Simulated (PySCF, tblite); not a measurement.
# BeCl2H6N2: changes of charge

Wanted: changes of charge for BeCl2H6N2 (`[NH3]->[Be](<-[NH3])([Cl])[Cl]`).

Programs: tblite 0.8.0 and PySCF 2.14.0, with routines of our own; each step states its level. All values are computed. Atoms count from 0.

## 1. The starting structure

11 atoms, charge 0, multiplicity 1; geometry from: start built from the parent or by distance geometry.

## 2. Relaxing the molecule with GFN2-xTB

Job settings and geometry (Å):

```
{"job": {"kind": "relax", "xc": "GFN2-xTB", "basis": "xTB"}, "charge": 0, "multiplicity": 1}
Be     0.688300    -0.002200     0.461200
Cl     0.260600     0.016800     2.305700
Cl     2.299600    -0.001700    -0.546200
N     -0.293900     1.481000    -0.231400
H     -1.269800     1.499700     0.076200
H     -0.236400     1.569600    -1.226600
H      0.161300     2.282400     0.189100
N     -0.275900    -1.460500    -0.188800
H     -0.367900    -1.520300    -1.204300
H     -1.212800    -1.582000     0.233000
H      0.257700    -2.277500     0.080100
```

The run is started by

```console
$ OMP_NUM_THREADS=1 python redox_run.py task.json out
```

The driver reads the jobs from task.json and runs them one after another.

Standard output:

```text
step      E/eV     max force
  0    -511.37823    0.863
  1    -511.39386    0.365
  2    -511.39648    0.118
  3    -511.39795    0.108
  4    -511.39886    0.075
  5    -511.39908    0.031
  6    -511.39917    0.026
  7    -511.39927    0.038
  8    -511.39937    0.041
  9    -511.39943    0.024
 10    -511.39945    0.011
 11    -511.39947    0.016
 12    -511.39949    0.019
 13    -511.39951    0.012
 14    -511.39952    0.008
```

The steps of the relaxation:

| step | energy from step 0 (eV) | largest force (eV/Å) |
| --- | --- | --- |
| 0 | 0.0000 | 0.8632 |
| 1 | -0.0156 | 0.3651 |
| 2 | -0.0183 | 0.1180 |
| 3 | -0.0197 | 0.1081 |
| 4 | -0.0206 | 0.0749 |
| 5 | -0.0209 | 0.0310 |
| 6 | -0.0209 | 0.0256 |
| 7 | -0.0210 | 0.0380 |
| 8 | -0.0211 | 0.0406 |
| 9 | -0.0212 | 0.0244 |
| 10 | -0.0212 | 0.0114 |
| 11 | -0.0212 | 0.0159 |
| 12 | -0.0213 | 0.0191 |
| 13 | -0.0213 | 0.0122 |
| 14 | -0.0213 | 0.0084 |

Distances of close pairs at the start and the end, largest changes first:

| bond | before (Å) | after (Å) | change (Å) |
| --- | --- | --- | --- |
| Be0–N3 | 1.909 | 1.879 | -0.030 |
| N7–H9 | 1.035 | 1.014 | -0.020 |
| Be0–N7 | 1.865 | 1.879 | +0.014 |
| N3–H5 | 1.001 | 1.014 | +0.013 |
| Be0–Cl1 | 1.894 | 1.906 | +0.012 |
| N3–H4 | 1.023 | 1.014 | -0.009 |
| N7–H8 | 1.021 | 1.014 | -0.007 |
| N7–H10 | 1.012 | 1.015 | +0.003 |

The next job starts from the end point, and lists it.

## 3. Harmonic vibrations with GFN2-xTB

Job settings and geometry (Å):

```
{"job": {"kind": "ir", "xc": "GFN2-xTB", "basis": "xTB"}, "charge": 0, "multiplicity": 1}
Be     0.674983     0.005698     0.459708
Cl     0.264254     0.017826     2.320636
Cl     2.289150     0.001000    -0.545972
N     -0.289970     1.466820    -0.220615
H     -1.261240     1.498806     0.068869
H     -0.237013     1.571259    -1.228090
H      0.163669     2.279037     0.184704
N     -0.284213    -1.470085    -0.197369
H     -0.373886    -1.517156    -1.206365
H     -1.199830    -1.572835     0.226635
H      0.264945    -2.275039     0.085930
```

Standard output:

```text
mode    cm-1     km/mol
  1     -38.7      0.08
  2      25.3      0.77
  3     114.3     28.24
  4     122.0      0.01
  5     153.9     18.67
  6     173.9      0.29
  7     198.2     20.61
  8     331.7      5.16
  9     409.0      5.29
 10     414.3      5.05
 11     467.2     24.68
 12     493.2      0.15
 13     545.4    154.09
 14     573.0    267.43
 15     712.0    429.15
 16    1251.7    423.78
 17    1265.8    217.84
 18    1501.6     25.44
 19    1510.3     79.75
 20    1529.1      0.11
 21    1533.6    107.48
 22    3439.9      3.41
 23    3442.4     14.51
 24    3449.2     19.70
 25    3450.7     67.41
 26    3454.6      2.18
 27    3455.9      4.47
ZPE 203.706  H(298)-E 231.812  G(298)-E 114.672 kJ/mol  S 392.89 J/(mol K)
```

Which atoms move in the most intense modes:

| cm⁻¹ | km/mol | atoms |
| --- | --- | --- |
| 545 | 154.1 | Be0 54 %, H10 13 %, H6 13 % |
| 573 | 267.4 | Be0 37 %, H6 14 %, H10 14 % |
| 712 | 429.1 | Be0 70 % |
| 1252 | 423.8 | H10 16 %, H9 15 %, H8 14 %, H6 14 % |
| 1266 | 217.8 | H6 15 %, H5 15 %, H4 15 %, H10 14 % |
| 1510 | 79.8 | H5 23 %, H4 21 %, H9 21 %, H8 20 % |
| 1534 | 107.5 | H10 28 %, H6 26 %, H9 11 %, H5 10 % |
| 3451 | 67.4 | H6 40 %, H10 32 %, H5 12 % |

## 4. Relaxing the molecule at PBE-D3(BJ)/def2-SVP

Settings changed since step 3:

```diff
@@ -1,2 +1,2 @@
-{"job": {"kind": "ir", "xc": "GFN2-xTB", "basis": "xTB"}, "charge": 0, "multiplicity": 1}
+{"job": {"xc": "PBE", "basis": "def2-SVP", "d3": "d3bj", "grid": 1, "kind": "geom"}, "charge": 0, "multiplicity": 1}
 Be     0.674983     0.005698     0.459708
```

Standard output:

```text
step   0  E = -1047.54139464  max force = 0.022646
step   1  E = -1047.54537227  max force = 0.013703
step   2  E = -1047.54667832  max force = 0.001839
step   3  E = -1047.54677687  max force = 0.000551
step   4  E = -1047.54678571  max force = 0.000172
optimisation converged
```

Wall time 18 s (1 thread of Arm Neoverse V2, shared host); peak memory 0.44 GiB.

Along the way:

| step | energy from step 0 (eV) | largest force component (eV/Å) |
| --- | --- | --- |
| 0 | 0.0000 | 1.1645 |
| 1 | -0.1082 | 0.7046 |
| 2 | -0.1438 | 0.0946 |
| 3 | -0.1465 | 0.0283 |
| 4 | -0.1467 | 0.0088 |

Close pairs (by a distance rule), those that changed most:

| bond | before (Å) | after (Å) | change (Å) |
| --- | --- | --- | --- |
| Be0–N3 | 1.879 | 1.804 | -0.075 |
| Be0–N7 | 1.879 | 1.805 | -0.074 |
| Be0–Cl2 | 1.902 | 1.975 | +0.073 |
| Be0–Cl1 | 1.906 | 1.975 | +0.069 |
| N3–H6 | 1.015 | 1.031 | +0.016 |
| N7–H10 | 1.015 | 1.031 | +0.016 |
| N3–H4 | 1.014 | 1.030 | +0.016 |
| N7–H8 | 1.014 | 1.030 | +0.016 |

The next job starts from the end point, and lists it.

| at the end point | value |
| --- | --- |
| point group (found at 0.08 Å tolerance) | C2 |
| rotational constants (GHz, main isotopes) | 2.905, 1.693, 1.624 |
| dipole moment (D) | 7.90 |

## 5. Single point (BeCl₂H₆N₂): PBE0-D3(BJ)/ma-def2-SVP

Geometry: PBE-D3(BJ)/def2-SVP.

Job settings and geometry (Å):

```
{"job": {"kind": "sp", "xc": "PBE0", "basis": "ma-def2-SVP", "d3": "d3bj", "grid": 2}, "charge": 0, "multiplicity": 1}
Be     0.556683     0.003201     0.398663
Cl     0.258371     0.031808     2.350969
Cl     2.323872    -0.022489    -0.482665
N     -0.280519     1.468534    -0.237950
H     -1.266202     1.574960     0.040973
H     -0.201167     1.607426    -1.255379
H      0.232027     2.245579     0.205405
N     -0.304382    -1.467010    -0.196754
H     -0.393829    -1.559348    -1.218521
H     -1.224917    -1.623458     0.237915
H      0.302992    -2.240705     0.112306
```

Standard output:

```text
coarse grid: 10160 points
cycle   1  E = -1047.5121607190  dE =  8.803e-02  |g| = 4.445e-01  |ddm| = 4.683e+00
cycle   2  E = -1047.5303476740  dE = -1.819e-02  |g| = 4.178e-01  |ddm| = 2.094e+00
cycle   3  E = -1047.5745441643  dE = -4.420e-02  |g| = 3.990e-02  |ddm| = 8.661e-01
cycle   4  E = -1047.5748050594  dE = -2.609e-04  |g| = 2.276e-02  |ddm| = 8.816e-02
cycle   5  E = -1047.5749157251  dE = -1.107e-04  |g| = 3.122e-03  |ddm| = 2.960e-02
cycle   6  E = -1047.5749180002  dE = -2.275e-06  |g| = 8.120e-04  |ddm| = 1.356e-02
final grid: 88736 points
cycle   7  E = -1047.6662186207  dE = -4.872e-05  |g| = 5.806e-03  |ddm| = 4.345e-02
cycle   8  E = -1047.6662167895  dE =  1.831e-06  |g| = 6.651e-03  |ddm| = 1.911e-02
cycle   9  E = -1047.6662262637  dE = -9.474e-06  |g| = 5.343e-04  |ddm| = 7.782e-03
cycle  10  E = -1047.6662263258  dE = -6.210e-08  |g| = 1.933e-04  |ddm| = 2.267e-03
cycle  11  E = -1047.6662263359  dE = -1.010e-08  |g| = 1.683e-05  |ddm| = 7.998e-04
cycle  12  E = -1047.6662263359  dE = -8.686e-11  |g| = 5.176e-06  |ddm| = 1.092e-04
converged SCF energy = -1047.6662263359
```

It took 3.2 s on 1 thread of Arm Neoverse V2, shared host; peak memory 0.54 GiB.

## 6. Single point (BeCl₂H₆N₂+ (doublet)): PBE0-D3(BJ)/ma-def2-SVP

Geometry: PBE-D3(BJ)/def2-SVP, that of another charge or spin state.

Settings changed since step 5:

```diff
@@ -1,2 +1,2 @@
-{"job": {"kind": "sp", "xc": "PBE0", "basis": "ma-def2-SVP", "d3": "d3bj", "grid": 2}, "charge": 0, "multiplicity": 1}
+{"job": {"kind": "sp", "xc": "PBE0", "basis": "ma-def2-SVP", "d3": "d3bj", "grid": 2}, "charge": 1, "multiplicity": 2}
 Be     0.556683     0.003201     0.398663
```

Standard output:

```text
final grid: 88736 points
cycle   1  E = -1047.3171434520  dE = -1.489e-09  |g| = 1.142e-05  |ddm| = 1.105e-04
converged SCF energy = -1047.3171434520
```

Run time: 26 s. Hardware: 1 thread of Arm Neoverse V2, shared host; peak memory 0.56 GiB.

## 7. Geometry optimisation with GFN2-xTB

This step treats BeCl₂H₆N₂+ (doublet).

Job settings and geometry (Å):

```
{"job": {"kind": "relax", "xc": "GFN2-xTB", "basis": "xTB"}, "charge": 1, "multiplicity": 2}
Be     0.572900    -0.002900     0.393400
Cl     0.247600     0.040500     2.328000
Cl     2.341300    -0.030100    -0.479500
N     -0.283000     1.483200    -0.258600
H     -1.269400     1.571100     0.052300
H     -0.212200     1.605700    -1.264200
H      0.232400     2.251400     0.194400
N     -0.292900    -1.458000    -0.191700
H     -0.384800    -1.566200    -1.219700
H     -1.234300    -1.626100     0.243200
H      0.296100    -2.244700     0.105400
```

Standard output:

```text
step      E/eV     max force
  0    -498.16317    1.221
  1    -498.21055    0.493
  2    -498.22870    0.382
  3    -498.24214    0.278
  4    -498.24898    0.202
  5    -498.25228    0.212
  6    -498.26081    0.423
  7    -498.27236    0.556
  8    -498.28683    0.459
  9    -498.30078    0.387
 10    -498.31608    0.425
 11    -498.33603    0.667
 12    -498.35747    0.842
 13    -498.37444    0.592
 14    -498.39051    0.323
 15    -498.39699    0.286
 16    -498.41478    0.589
 17    -498.42735    0.505
 18    -498.43449    0.239
 19    -498.43713    0.161
 20    -498.43832    0.142
 21    -498.44107    0.087
 22    -498.44231    0.060
 23    -498.44296    0.066
 24    -498.44329    0.066
 25    -498.44364    0.052
 26    -498.44388    0.029
 27    -498.44398    0.024
 28    -498.44404    0.024
 29    -498.44410    0.022
 30    -498.44420    0.027
 31    -498.44433    0.038
 32    -498.44448    0.041
 33    -498.44469    0.049
 34    -498.44495    0.052
 35    -498.44520    0.049
 36    -498.44536    0.038
 37    -498.44545    0.026
 38    -498.44553    0.021
 39    -498.44561    0.023
 40    -498.44566    0.021
 41    -498.44568    0.016
 42    -498.44569    0.012
 43    -498.44570    0.007
```

Relaxation path: (not every step is listed)

| step | energy from step 0 (eV) | largest force (eV/Å) |
| --- | --- | --- |
| 0 | 0.0000 | 1.2215 |
| 1 | -0.0474 | 0.4925 |
| 2 | -0.0655 | 0.3817 |
| 3 | -0.0790 | 0.2782 |
| 4 | -0.0858 | 0.2021 |
| 5 | -0.0891 | 0.2123 |
| 6 | -0.0976 | 0.4232 |
| 7 | -0.1092 | 0.5559 |
| 8 | -0.1237 | 0.4593 |
| 11 | -0.1729 | 0.6675 |
| 14 | -0.2273 | 0.3228 |
| 17 | -0.2642 | 0.5046 |
| 20 | -0.2751 | 0.1417 |
| 23 | -0.2798 | 0.0663 |
| 26 | -0.2807 | 0.0293 |
| 29 | -0.2809 | 0.0215 |
| 32 | -0.2813 | 0.0411 |
| 35 | -0.2820 | 0.0485 |
| 38 | -0.2824 | 0.0212 |
| 39 | -0.2824 | 0.0231 |
| 40 | -0.2825 | 0.0210 |
| 41 | -0.2825 | 0.0162 |
| 42 | -0.2825 | 0.0124 |
| 43 | -0.2825 | 0.0070 |

Close pairs (by a distance rule), those that changed most:

| bond | before (Å) | after (Å) | change (Å) |
| --- | --- | --- | --- |
| Be0–N3 | 1.835 | 1.787 | -0.047 |
| N7–H9 | 1.051 | 1.019 | -0.031 |
| N3–H4 | 1.038 | 1.019 | -0.019 |
| N7–H8 | 1.038 | 1.019 | -0.019 |
| N3–H6 | 1.030 | 1.021 | -0.009 |
| Be0–Cl1 | 1.962 | 1.969 | +0.007 |
| N7–H10 | 1.027 | 1.021 | -0.006 |
| Be0–Cl2 | 1.972 | 1.967 | -0.005 |

The end geometry stands in the next job.

## 8. Vibrational analysis with GFN2-xTB

Job settings and geometry (Å):

```
{"job": {"kind": "ir", "xc": "GFN2-xTB", "basis": "xTB"}, "charge": 1, "multiplicity": 2}
Be     0.473911     0.004381     0.333826
Cl     0.813161     0.026311     2.273312
Cl     2.423145    -0.009934     0.068167
N     -0.333600     1.474922    -0.282310
H     -1.313658     1.578105    -0.023326
H     -0.289378     1.598851    -1.292843
H      0.134948     2.292960     0.108750
N     -0.353231    -1.472939    -0.239141
H     -0.453117    -1.563269    -1.249185
H     -1.281441    -1.620632     0.154932
H      0.193038    -2.284918     0.050850
```

Standard output:

```text
mode    cm-1     km/mol
  1      56.1      0.00
  2      77.0      0.00
  3     105.1      0.00
  4     135.6     18.02
  5     157.9      4.10
  6     164.9     15.20
  7     174.1      0.41
  8     348.1      2.50
  9     372.0      5.61
 10     519.0      1.25
 11     532.6      0.37
 12     555.9      0.01
 13     640.7    153.53
 14     649.0    182.86
 15     695.8    360.72
 16    1342.9    521.94
 17    1358.5    230.87
 18    1483.0     35.61
 19    1493.2    112.84
 20    1497.4      0.01
 21    1499.5     94.16
 22    3371.0     26.91
 23    3372.8     47.98
 24    3390.0      3.27
 25    3392.1     67.67
 26    3410.1     63.94
 27    3415.7     80.55
ZPE 204.623  H(298)-E 231.789  G(298)-E 115.354 kJ/mol  S 390.53 J/(mol K)
```

The strongest bands and the atoms that carry them (share of the mass-weighted mode):

| cm⁻¹ | km/mol | atoms |
| --- | --- | --- |
| 641 | 153.5 | Be0 59 %, H6 10 %, H10 10 % |
| 649 | 182.9 | Be0 25 %, H9 16 %, H5 16 %, H4 13 % |
| 696 | 360.7 | Be0 46 %, H10 11 %, H6 11 % |
| 1343 | 521.9 | H6 15 %, H10 15 %, H5 14 %, H4 14 % |
| 1358 | 230.9 | H10 15 %, H9 15 %, H6 14 %, H8 14 % |
| 1493 | 112.8 | H9 23 %, H5 23 %, H8 20 %, H4 20 % |
| 1500 | 94.2 | H10 27 %, H6 27 %, H5 11 %, H9 11 % |
| 3416 | 80.5 | H4 25 %, H5 22 %, H8 19 %, H9 16 % |

(Part 1 of 2 ends here.)
